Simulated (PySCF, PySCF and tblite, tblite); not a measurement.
# C₅H₈N₂: a path driven as a shift of bonds, and NMR exchange

Aim: the barrier and rate of a shift of bonds in C₅H₈N₂ (`Cc1cc(C)[nH]n1`), and what it does to NMR lines.

Computed with tblite 0.8.0 (tight binding) and PySCF 2.14.0 (DFT, with response routines of our own); each step states its level. Atoms count from 0 throughout.

### Step 1. The molecule as given

15 atoms, charge 0, multiplicity 1; geometry from: force field or distance geometry start.

Bonds of the start (Å): C0–C1 1.48, C0–H7 1.10, C0–H8 1.09, C0–H9 1.09, C1–C2 1.41, C1–N6 1.34, C2–C3 1.37, C2–H10 1.09, C3–C4 1.49, C3–N5 1.37, C4–H11 1.09, C4–H12 1.09, C4–H13 1.09, N5–H14 1.00, N5–N6 1.35.

### Step 2. GFN2-xTB relaxation, start minimum

What the job is given:

```
{"job": {"xc": "GFN2-xTB", "basis": "xTB", "kind": "relax"}, "charge": 0, "multiplicity": 1}
C      2.570600     2.504600    -0.537100
C      1.760200     1.305400    -0.222300
C      0.559200     1.220100     0.508900
C      0.227900    -0.107200     0.519000
C     -0.911100    -0.853500     1.123100
N      1.228300    -0.744100    -0.157000
N      2.178100     0.095700    -0.617100
H      2.095600     3.415800    -0.133800
H      3.570500     2.429100    -0.103900
H      2.653700     2.624100    -1.616000
H     -0.014500     2.034300     0.943600
H     -0.562200    -1.582900     1.855600
H     -1.470900    -1.385600     0.349200
H     -1.598300    -0.169200     1.614800
H      1.335500    -1.725800    -0.341700
```

The run is started by

```bash
$ OMP_NUM_THREADS=1 python ens_run.py task.json out
```

This one command runs the whole study; its stages follow in the order run.

Output:

```text
step      E/eV     max force
  0    -561.09491    1.563
  1    -561.12751    0.787
  2    -561.13632    0.215
  3    -561.13926    0.096
  4    -561.14040    0.077
  5    -561.14094    0.060
  6    -561.14138    0.055
  7    -561.14165    0.042
  8    -561.14182    0.029
  9    -561.14193    0.025
 10    -561.14203    0.030
 11    -561.14213    0.028
 12    -561.14222    0.024
 13    -561.14229    0.023
 14    -561.14235    0.023
 15    -561.14240    0.018
 16    -561.14245    0.024
 17    -561.14250    0.022
 18    -561.14253    0.014
 19    -561.14255    0.010
 20    -561.14256    0.007
 21    -561.14256    0.006
 22    -561.14257    0.008
 23    -561.14258    0.008
 24    -561.14258    0.008
 25    -561.14259    0.008
 26    -561.14259    0.007
 27    -561.14259    0.005
 28    -561.14260    0.005
 29    -561.14260    0.006
 30    -561.14261    0.006
 31    -561.14261    0.004
 32    -561.14261    0.003
 33    -561.14261    0.003
 34    -561.05528    1.312
 35    -561.11474    0.685
 36    -561.13785    0.553
 37    -561.14244    0.279
 38    -561.14448    0.089
 39    -561.14480    0.052
 40    -561.14503    0.030
 41    -561.14511    0.030
 42    -561.14518    0.018
 43    -561.14521    0.010
 44    -561.14522    0.008
 45    -561.14523    0.009
 46    -561.14524    0.009
 47    -561.14525    0.012
 48    -561.14527    0.010
 49    -561.14528    0.010
 50    -561.14529    0.010
 51    -561.14531    0.013
 52    -561.14534    0.018
 53    -561.14539    0.019
 54    -561.14545    0.029
 55    -561.14555    0.037
 56    -561.14566    0.034
 57    -561.14578    0.025
 58    -561.14590    0.029
 59    -561.14608    0.050
 60    -561.14635    0.071
 61    -561.14672    0.073
 62    -561.14713    0.055
 63    -561.14736    0.082
 64    -561.14729    0.102
 65    -561.14793    0.050
 66    -561.14816    0.037
 67    -561.14872    0.066
 68    -561.14910    0.060
 69    -561.14966    0.065
 70    -561.15026    0.039
 71    -561.15047    0.035
 72    -561.15069    0.052
 73    -561.15098    0.064
 74    -561.15134    0.062
 75    -561.15182    0.045
 76    -561.15212    0.045
 77    -561.15260    0.065
 78    -561.15281    0.077
 79    -561.15327    0.055
 80    -561.15359    0.043
 81    -561.15384    0.033
 82    -561.15404    0.035
 83    -561.15422    0.033
 84    -561.15440    0.051
 85    -561.15470    0.069
 86    -561.15510    0.075
 87    -561.15545    0.057
 88    -561.15566    0.046
 89    -561.15591    0.041
 90    -561.15613    0.037
 91    -561.15635    0.028
 92    -561.15648    0.026
 93    -561.15658    0.021
 94    -561.15664    0.014
 95    -561.15666    0.011
 96    -561.15668    0.008
 97    -561.15669    0.007
 98    -561.15670    0.007
 99    -561.15671    0.006
100    -561.15671    0.006
101    -561.15671    0.005
102    -561.15672    0.004
103    -561.15672    0.005
104    -561.15672    0.006
105    -561.15673    0.006
106    -561.15673    0.006
107    -561.15674    0.006
108    -561.15674    0.005
109    -561.15675    0.005
110    -561.15675    0.005
111    -561.15675    0.005
112    -561.15675    0.004
113    -561.15676    0.004
114    -561.15676    0.005
115    -561.15676    0.004
116    -561.15677    0.004
117    -561.15677    0.004
118    -561.15677    0.004
119    -561.15677    0.004
120    -561.15678    0.004
121    -561.15678    0.003
```

The energy fell by 0.062 eV, and the atoms moved 0.42 Å (root mean square).

### Step 3. Relaxed scan, to the middle

What the job is given:

```
{"job": {"xc": "GFN2-xTB", "basis": "xTB", "coordinate": [["d", [14, 5], 1], ["d", [14, 6], -1]], "kind": "drive"}, "charge": 0, "multiplicity": 1}
C      2.557533     2.518562    -0.548891
C      1.785305     1.297658    -0.197049
C      0.509828     1.225263     0.398990
C      0.235623    -0.117997     0.516504
C     -0.941932    -0.846192     1.054810
N      1.313243    -0.759078     0.006901
N      2.253964     0.084456    -0.425680
H      2.741738     3.120139     0.340280
H      3.507473     2.231813    -0.990336
H      2.000938     3.127212    -1.260355
H     -0.111971     2.044698     0.696416
H     -0.635378    -1.568938     1.810601
H     -1.458144    -1.384407     0.259247
H     -1.636961    -0.143035     1.504657
H      1.457547    -1.752931    -0.068572
```

Output:

```text
point  coordinate     E/eV
  0     -0.914     -561.08857
  1     -0.795     -560.88421
  2     -0.664     -560.53685
  3     -0.512     -560.03956
  4     -0.268     -559.42353
  5     -0.003     -559.16531
```

The highest point is number 5, 44.4 kcal/mol above the first.

### Step 4. Relaxed scan, from the middle, back

What the job is given:

```
{"job": {"xc": "GFN2-xTB", "basis": "xTB", "coordinate": [["d", [14, 5], 1], ["d", [14, 6], -1]], "kind": "drive"}, "charge": 0, "multiplicity": 1}
C      2.566398     2.413340    -0.543221
C      1.727698     1.223739    -0.240264
C      0.504518     1.164234     0.422956
C      0.158157    -0.181924     0.467835
C     -1.033513    -0.820171     1.088530
N      1.074279    -0.904074    -0.189137
N      2.082211    -0.000625    -0.639176
H      2.755362     2.984381     0.364324
H      3.511001     2.097302    -0.976686
H      2.052979     3.062447    -1.251189
H     -0.063890     1.993808     0.792212
H     -0.728021    -1.519286     1.866217
H     -1.591064    -1.378899     0.339244
H     -1.677490    -0.061575     1.524765
H      2.239641    -0.978415     0.018188
```

Output:

```text
point  coordinate     E/eV
  0     -0.204     -559.31505
  1     -0.393     -559.71677
  2     -0.543     -560.15928
  3     -0.666     -560.54329
  4     -0.764     -560.81111
  5     -0.856     -561.00460
  6     -0.944     -561.11901
  7     -1.027     -561.15637
```

### Step 5. Relaxed scan, from the middle, on

job is that of step 4.

Output:

```text
point  coordinate     E/eV
  0      0.192     -559.28399
  1      0.387     -559.67812
  2      0.540     -560.12952
  3      0.663     -560.51585
  4      0.762     -560.78865
  5      0.855     -560.98401
  6      0.942     -561.09760
  7      1.027     -561.13481
```

### Step 6. Nudged elastic band, leg 1

What the job is given:

```
{"job": {"xc": "GFN2-xTB", "basis": "xTB", "kind": "neb"}, "charge": 0, "multiplicity": 1}
C      2.562739     2.509455    -0.570302
C      1.785044     1.294414    -0.210376
C      0.512045     1.229856     0.391889
C      0.232409    -0.111776     0.515126
C     -0.944796    -0.834361     1.061514
N      1.304695    -0.759405     0.002749
N      2.246963     0.078323    -0.437287
H      2.765603     3.107023     0.317520
H      3.503789     2.214696    -1.025323
H      2.001628     3.124651    -1.272511
H     -0.104544     2.052904     0.690183
H     -0.637631    -1.548689     1.825107
H     -1.460822    -1.381794     0.272179
H     -1.640077    -0.126663     1.503582
H      1.444737    -1.754058    -0.069386
```

Output:

```text
image   E - E0 / eV
  0       0.0000
  1       0.5466
  2       1.9916
  3       0.2115
  4       0.0137
  5       0.0059
  6      -0.0002
```

The highest point is number 2, 45.9 kcal/mol above the first.

### Step 7. Saddle search, leg 1

What the job is given:

```
{"job": {"xc": "GFN2-xTB", "basis": "xTB", "kind": "saddle"}, "charge": 0, "multiplicity": 1}
C      1.669364     1.802746    -0.737348
C      0.820848     0.618168    -0.442737
C     -0.404309     0.559291     0.216197
C     -0.750871    -0.787553     0.259919
C     -1.945375    -1.423257     0.878566
N      0.168736    -1.509908    -0.389680
N      1.174960    -0.606923    -0.843211
H      1.866185     2.363906     0.175033
H      2.610211     1.482427    -1.176571
H      1.158360     2.460100    -1.438722
H     -0.977205     1.387305     0.582870
H     -1.637778    -2.109080     1.666681
H     -2.497249    -1.995189     0.134835
H     -2.598317    -0.665213     1.303073
H      1.342439    -1.576820    -0.188906
```

Output:

```text
step      E/eV     max force
  0    -559.16517   0.0637
  1    -559.16466   0.1449
  2    -559.16562   0.0342
  3    -559.16582   0.0716
  4    -559.16586   0.0208
  5    -559.16610   0.0260
  6    -559.16640   0.0177
  7    -559.16667   0.0568
  8    -559.16659   0.0086
  9    -559.16681   0.0172
 10    -559.16704   0.0238
 11    -559.16730   0.0156
 12    -559.16761   0.0355
 13    -559.16745   0.0067
 14    -559.16765   0.0120
 15    -559.16785   0.0137
 16    -559.16807   0.0078
 17    -559.16835   0.0202
 18    -559.16863   0.0317
 19    -559.16891   0.0241
 20    -559.16910   0.0766
 21    -559.16915   0.0062
 22    -559.16943   0.0119
 23    -559.16965   0.0230
 24    -559.16994   0.0173
 25    -559.17028   0.0267
 26    -559.17064   0.0159
 27    -559.17098   0.0486
 28    -559.17083   0.0084
 29    -559.17107   0.0172
 30    -559.17128   0.0172
 31    -559.17160   0.0202
 32    -559.17181   0.0406
 33    -559.17204   0.0474
 34    -559.17229   0.0418
 35    -559.17235   0.0652
 36    -559.17271   0.0320
 37    -559.17278   0.0079
 38    -559.17277   0.0471
 39    -559.17284   0.0085
 40    -559.17282   0.0367
 41    -559.17286   0.0028
lowest wavenumbers (cm-1): -1572.4 51.8 58.5 177.6 246.7 326.7
```

Point group Cs; 1 imaginary mode, 1572i cm⁻¹, carried by H14. Steps downhill from it reached both ends.

### Step 8. DFT refinement, start: PBE0-D3(BJ)/def2-SVP

What the job is given:

```
{"job": {"xc": "PBE0", "basis": "def2-SVP", "kind": "refine"}, "charge": 0, "multiplicity": 1}
C      2.557533     2.518562    -0.548891
C      1.785305     1.297658    -0.197049
C      0.509828     1.225263     0.398990
C      0.235623    -0.117997     0.516504
C     -0.941932    -0.846192     1.054810
N      1.313243    -0.759078     0.006901
N      2.253964     0.084456    -0.425680
H      2.741738     3.120139     0.340280
H      3.507473     2.231813    -0.990336
H      2.000938     3.127212    -1.260355
H     -0.111971     2.044698     0.696416
H     -0.635378    -1.568938     1.810601
H     -1.458144    -1.384407     0.259247
H     -1.636961    -0.143035     1.504657
H      1.457547    -1.752931    -0.068572
```

Output:

```text
step      E/eV     max force
  0     -8279.83733   0.6779
  1     -8279.87400   0.1188
  2     -8279.87429   0.1054
  3     -8279.87460   0.0326
  4     -8279.87482   0.0330
  5     -8279.87491   0.0320
  6     -8279.87497   0.0082
```

Wall time 79 s (1 thread of Arm Neoverse V1, shared host); peak memory 0.63 GiB.

Relaxing gained 0.038 eV and moved the atoms by 0.03 Å on average (rms).

**DFT refinement, saddle of leg 1: PBE0-D3(BJ)/def2-SVP**

What the job is given:

```
{"job": {"xc": "PBE0", "basis": "def2-SVP", "kind": "refine"}, "charge": 0, "multiplicity": 1}
C      1.694133     1.796993    -0.693570
C      0.817086     0.622205    -0.443843
C     -0.371746     0.555117     0.277263
C     -0.766888    -0.779061     0.238283
C     -1.945315    -1.424163     0.876129
N      0.086919    -1.479760    -0.515098
N      1.103469    -0.580455    -0.952817
H      2.142940     2.138340     0.239122
H      2.482642     1.524426    -1.389400
H      1.114985     2.618417    -1.111193
H     -0.894793     1.369908     0.736446
H     -1.827527    -1.437769     1.959773
H     -2.043574    -2.444893     0.517218
H     -2.852304    -0.870670     0.640840
H      1.259974    -1.608633    -0.379153
```

Output:

```text
step      E/eV     max force
  0     -8277.57391   1.3553
  1     -8277.63905   0.8347
  2     -8277.65350   0.3250
  3     -8277.65898   0.1624
  4     -8277.66015   0.0834
  5     -8277.66042   0.0184
  6     -8277.66062   0.0244
  7     -8277.66062   0.0383
  8     -8277.66069   0.0086
```

Wall time 1.7 min (1 thread of Arm Neoverse V1, shared host); peak memory 0.63 GiB.

Relaxing gained 0.087 eV and moved the atoms by 0.06 Å on average (rms).

[end of part 1 of 2]
